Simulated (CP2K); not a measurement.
# GeH2SOF2 (SMILES [OH][Ge]([F])([F])[SH]): a chain of runs

We compute a geometry optimisation (GFN2-xTB), then vibrational wavenumbers of GeH2SOF2. 

The results are computed with CP2K 2026.2.

1 further run of the same task is left out (set aside as unsound or not needed).

### Step 1. Starting point

GeH2SOF2 has 7 atoms, charge 0, and is taken as a singlet. SMILES: `[OH][Ge]([F])([F])[SH]`. Geometry: a GFN2-xTB relaxation, a rough one for these elements and not checked as a minimum. This is one conformer, not always the lowest. The run starts from this shape.

Bond lengths: O1–Ge2 1.721 Å, Ge2–F3 1.743 Å, Ge2–F4 1.747 Å, Ge2–S5 2.177 Å, O1–H6 0.958 Å, S5–H7 1.332 Å. Angles: O1–Ge2–F3 107.3°, O1–Ge2–F4 106.4°, O1–Ge2–S5 111.8°, F3–Ge2–F4 98.2°, F3–Ge2–S5 116.0°, F4–Ge2–S5 116.0°, Ge2–O1–H6 116.4°, Ge2–S5–H7 91.3°.

### Step 2. A geometry optimisation at GFN2-xTB (run 1)

gas.inp

```
&GLOBAL
  PROJECT gas
  RUN_TYPE GEO_OPT
  PRINT_LEVEL LOW
&END GLOBAL
# ionic moves
&MOTION
  &GEO_OPT
    OPTIMIZER BFGS
    MAX_ITER 100
    MAX_FORCE 1.0E-04
    RMS_FORCE 6.7E-05
  &END GEO_OPT
  # extra output
  &PRINT
    &TRAJECTORY
      &EACH
        GEO_OPT 1
      &END EACH
    &END TRAJECTORY
    &FORCES ON
      &EACH
        GEO_OPT 1
      &END EACH
    &END FORCES
    &RESTART OFF
    &END RESTART
    &RESTART_HISTORY OFF
    &END RESTART_HISTORY
  &END PRINT
&END MOTION
&FORCE_EVAL
  METHOD Quickstep
  &DFT
    # Quickstep
    &QS
      METHOD XTB
      EPS_DEFAULT 1.0E-10
      &XTB
        GFN_TYPE TBLITE
        &TBLITE
          METHOD GFN2
        &END TBLITE
        CHECK_ATOMIC_CHARGES F
      &END XTB
    &END QS
    # isolated system
    &POISSON
      PERIODIC NONE
      POISSON_SOLVER ANALYTIC
    &END POISSON
    &SCF
      SCF_GUESS ATOMIC
      EPS_SCF 1.0E-07
      MAX_SCF 150
      ADDED_MOS 8
      &DIAGONALIZATION
        ALGORITHM STANDARD
      &END DIAGONALIZATION
      &MIXING
        METHOD DIRECT_P_MIXING
        ALPHA 0.4
      &END MIXING
    &END SCF
    # extra output
    &PRINT
      &MOMENTS
        PERIODIC F
        REFERENCE COM
        MAX_MOMENT 1
      &END MOMENTS
      &MULLIKEN OFF
      &END MULLIKEN
      &HIRSHFELD OFF
      &END HIRSHFELD
    &END PRINT
  &END DFT
  # atoms, cell and kinds
  &SUBSYS
    # vacuum box
    &CELL
      ABC 18.8 19.8 18.6
      PERIODIC NONE
    &END CELL
    &COORD
      SCALED T
      O    0.44952207   0.50465934   0.54130081
      Ge   0.51994867   0.47383712   0.49217984
      F    0.57500239   0.43013965   0.55147769
      F    0.48750080   0.40458864   0.44406263
      S    0.57080186   0.55265985   0.42882930
      H    0.42499761   0.47282096   0.57117070
      H    0.51782846   0.59541136   0.44272876
    &END COORD
  &END SUBSYS
&END FORCE_EVAL
```

Launch:

```sh
OMP_NUM_THREADS=1 cp2k.psmp -i gas.inp -o gas.out
```

What it wrote:

```text
CP2K| version string:                                       CP2K version 2026.2
[...]
 GLOBAL| Method name                                                        CP2K
[...]
 GLOBAL| Run type                                                        GEO_OPT
[...]
                             - Atoms:                                          7
[...]
                             - Spherical basis functions:                     32
[...]
 Number of electrons:                                                         32
[...]
  *** SCF run converged in    20 steps ***
[...]
 ENERGY| Total FORCE_EVAL ( QS ) energy [hartree]            -19.864511650413487
[...]
 OPT| Step number                                                              0
[...]
 OPT| Total energy [hartree]                                      -19.8645116504
[...]
 OPT| Step number                                                             15
[...]
 OPT| Total energy [hartree]                                      -19.8645421734
[...]
 OPT| Step number                                                             16
[...]
 OPT| Total energy [hartree]                                      -19.8645422257
[...]
 ***                    GEOMETRY OPTIMIZATION COMPLETED                      ***
[...]
  *** SCF run converged in     1 steps ***
[...]
  Fermi energy:                                                -0.30738506987816
[...]
 TB_DIPOLE| Moment [Debye]         -1.26596215       2.96644093       0.13655367
 TB_DIPOLE| Derivative [a.u.]       0.00000000       0.00000000       0.00000000
 ENERGY| Total FORCE_EVAL ( QS ) energy [hartree]            -19.864542225656756
[...]
```

Wall time 2.2 s (1 thread of Intel Xeon Platinum 8259CL at 2.50GHz (Skylake/Cascade Lake), shared host); peak memory 0.19 GiB.

The path in brief:

```tsv
step	energy from the first frame kept (eV)	largest force (eV/Å)
1	0.0000	0.0091
2	0.0000	0.0095
3	-0.0001	0.0143
4	-0.0001	0.0243
5	-0.0003	0.0276
6	-0.0004	0.0545
7	-0.0005	0.0319
8	-0.0007	0.0282
9	-0.0007	0.0154
10	-0.0008	0.0203
11	-0.0008	0.0142
12	-0.0008	0.0134
13	-0.0008	0.0080
14	-0.0008	0.0063
15	-0.0008	0.0042
16	-0.0008	0.0036
17	-0.0008	0.0036
```

After the run. Bond lengths: O1–Ge2 1.721 Å, Ge2–F3 1.745 Å, Ge2–F4 1.745 Å, Ge2–S5 2.177 Å, O1–H6 0.958 Å, S5–H7 1.332 Å. Angles: O1–Ge2–F3 106.9°, O1–Ge2–F4 106.8°, O1–Ge2–S5 111.7°, F3–Ge2–F4 98.0°, F3–Ge2–S5 116.0°, F4–Ge2–S5 116.1°, Ge2–O1–H6 116.4°, Ge2–S5–H7 91.1°.

### Step 3. Vibrational wavenumbers at GFN2-xTB (run 2)

job.py

```python
import numpy as np
from ase import Atoms
from ase.calculators.cp2k import CP2K
from ase.vibrations import Vibrations
from ase.thermochemistry import IdealGasThermo

atoms = Atoms(['O', 'Ge', 'F', 'F', 'S', 'H', 'H'],
              positions=[(8.436092, 9.989442, 10.042143),
                         (9.760482, 9.373667, 9.132268),
                         (10.817649, 8.564307, 10.259708),
                         (9.179350, 7.962634, 8.286366),
                         (10.677835, 10.918188, 7.903264),
                         (7.981009, 9.364174, 10.608281),
                         (9.804845, 11.823153, 8.342527)])
atoms.set_cell([18.8, 19.9, 18.7])
atoms.center()
inp = """
&FORCE_EVAL
    METHOD Quickstep
    &DFT
        CHARGE 0
        MULTIPLICITY 1
        &QS
            METHOD XTB
            EPS_DEFAULT 1.0E-10
            &XTB
                GFN_TYPE TBLITE
                &TBLITE
                    METHOD GFN2
                &END TBLITE
                CHECK_ATOMIC_CHARGES F
            &END XTB
        &END QS
        &POISSON
            PERIODIC NONE
            POISSON_SOLVER ANALYTIC
        &END POISSON
        # self-consistent field
        &SCF
            SCF_GUESS ATOMIC
            EPS_SCF 1.0E-08
            MAX_SCF 150
            ADDED_MOS 8
            &DIAGONALIZATION
                ALGORITHM STANDARD
            &END DIAGONALIZATION
            &MIXING
                METHOD DIRECT_P_MIXING
                ALPHA 0.4
            &END MIXING
        &END SCF
        &PRINT
            &MOMENTS
                PERIODIC F
                REFERENCE COM
                MAX_MOMENT 1
            &END MOMENTS
            &MULLIKEN OFF
            &END MULLIKEN
            &HIRSHFELD OFF
            &END HIRSHFELD
        &END PRINT
    &END DFT
    # atoms, cell and kinds
    &SUBSYS
    &END SUBSYS
&END FORCE_EVAL
"""
cp2k = CP2K(command="cp2k.psmp -s", label="job", inp=inp, basis_set=None, basis_set_file=None, potential_file=None, pseudo_potential=None, xc=None, cutoff=None, max_scf=None, charge=None, uks=False,
            force_eval_method=None, print_level="LOW", poisson_solver=None, stress_tensor=False)
atoms.calc = cp2k
energy = atoms.get_potential_energy()
print(f"energy {energy:.6f} eV")
vib = Vibrations(atoms, delta=0.005)
vib.run()
vib.summary()
modes = vib.get_energies()[-15:]
thermo = IdealGasThermo(vib_energies=modes, potentialenergy=energy, atoms=atoms, geometry="nonlinear", symmetrynumber=1, spin=0, ignore_imag_modes=True)
thermo.get_gibbs_energy(temperature=298.15, pressure=101325.0)
```

Launch:

```sh
OMP_NUM_THREADS=1 python job.py
```

What it wrote:

```text
energy -540.541684 eV
---------------------
  #    meV     cm^-1
---------------------
  0    0.3i      2.7i
  1    0.2i      1.4i
  2    0.0i      0.0i
  3    0.0       0.0
  4    0.0       0.0
  5    0.3       2.2
  6   10.3      82.8
  7   14.1     113.3
  8   15.7     126.5
  9   22.2     178.8
 10   23.1     186.3
 11   26.2     211.3
 12   33.7     272.1
 13   47.6     383.7
 14   58.4     470.7
 15   58.6     472.5
 16   72.2     582.6
 17   92.2     743.3
 18  100.0     806.3
 19  296.6    2392.3
 20  445.4    3592.6
---------------------
Zero-point energy: 0.658 eV
Enthalpy components at T = 298.15 K:
===============================
Enthalpy components at T = 298.15 K:
===============================
E_pot               -540.542 eV
E_ZPE                  0.658 eV
Cv_trans (0->T)        0.039 eV
Cv_rot (0->T)          0.039 eV
Cv_vib (0->T)          0.150 eV
-------------------------------
U                   -539.657 eV
===============================
(C_v -> C_p)           0.026 eV
-------------------------------
H                   -539.631 eV
===============================

Entropy components at T = 298.15 K and P = 101325.0 Pa:
=================================================
{"":15s}{"S":13s}     {"T*S:13s}
S_trans (1 bar)    0.0017848 eV/K        0.532 eV
S_rot              0.0011916 eV/K        0.355 eV
S_elec             0.0000000 eV/K        0.000 eV
S_vib              0.0009404 eV/K        0.280 eV
S (1 bar -> P)    -0.0000011 eV/K       -0.000 eV
-------------------------------------------------
S                  0.0039156 eV/K        1.167 eV
=================================================

Free energy components at T = 298.15 K and P = 101325.0 Pa:
=======================
    H       -539.631 eV
 -T*S         -1.167 eV
-----------------------
    G       -540.799 eV
=======================
```

job.out, shortened:

```text
CP2K| version string:                                       CP2K version 2026.2
[...]
 GLOBAL| Method name                                                        CP2K
[...]
 GLOBAL| Run type                                                   ENERGY_FORCE
[...]
 *** WARNING in qs_kind_types.F:2330 :: Information provided in the input ***
 *** file regarding BASIS for KIND <O> will be ignored!                   ***
 *** WARNING in qs_kind_types.F:2330 :: Information provided in the input ***
 *** file regarding BASIS for KIND <Ge> will be ignored!                  ***
 *** WARNING in qs_kind_types.F:2330 :: Information provided in the input ***
 *** file regarding BASIS for KIND <F> will be ignored!                   ***
 *** WARNING in qs_kind_types.F:2330 :: Information provided in the input ***
 *** file regarding BASIS for KIND <S> will be ignored!                   ***
 *** WARNING in qs_kind_types.F:2330 :: Information provided in the input ***
[... 91 lines left out ...]
  Electronic entropic energy:                                  -0.00000000000000
[...]
  *** SCF run converged in    13 steps ***
[...]
  Fermi energy:                                                -0.30739840195501
[...]
 TB_DIPOLE| Moment [Debye]         -1.29989855       2.96238146       0.14143260
 TB_DIPOLE| Derivative [a.u.]       0.00000000       0.00000000       0.00000000
 ENERGY| Total FORCE_EVAL ( QS ) energy [hartree]            -19.864532448635654
[...]
 Number of electrons:
```

Wall time 6.6 s (1 thread of Intel Xeon Platinum 8259CL at 2.50GHz (Skylake/Cascade Lake), shared host); peak memory 0.19 GiB.

### Step 4. What came out

```
                                                                  quantity             value
                                  run 1, GFN2-xTB: total energy at the end      -19.86454 Eh
                run 1, GFN2-xTB: dipole moment (from atomic charges alone)            3.23 D
                               run 2, GFN2-xTB: lowest harmonic wavenumber           83 cm⁻¹
                              run 2, GFN2-xTB: highest harmonic wavenumber         3593 cm⁻¹
                                        run 2, GFN2-xTB: zero-point energy       63.5 kJ/mol
run 2, GFN2-xTB: ideal-gas entropy at 298.15 K (symmetry number 1 as used)  90.3 cal/(mol K)
```

The dipole (run 1, GFN2-xTB) comes from point charges on the atoms alone, without atomic dipoles, so it is partial. The optimisation (run 1, GFN2-xTB) took 16 steps and changed the energy by -0.001 eV. All 15 modes (run 2, GFN2-xTB) are real, so the shape is a minimum at this level.
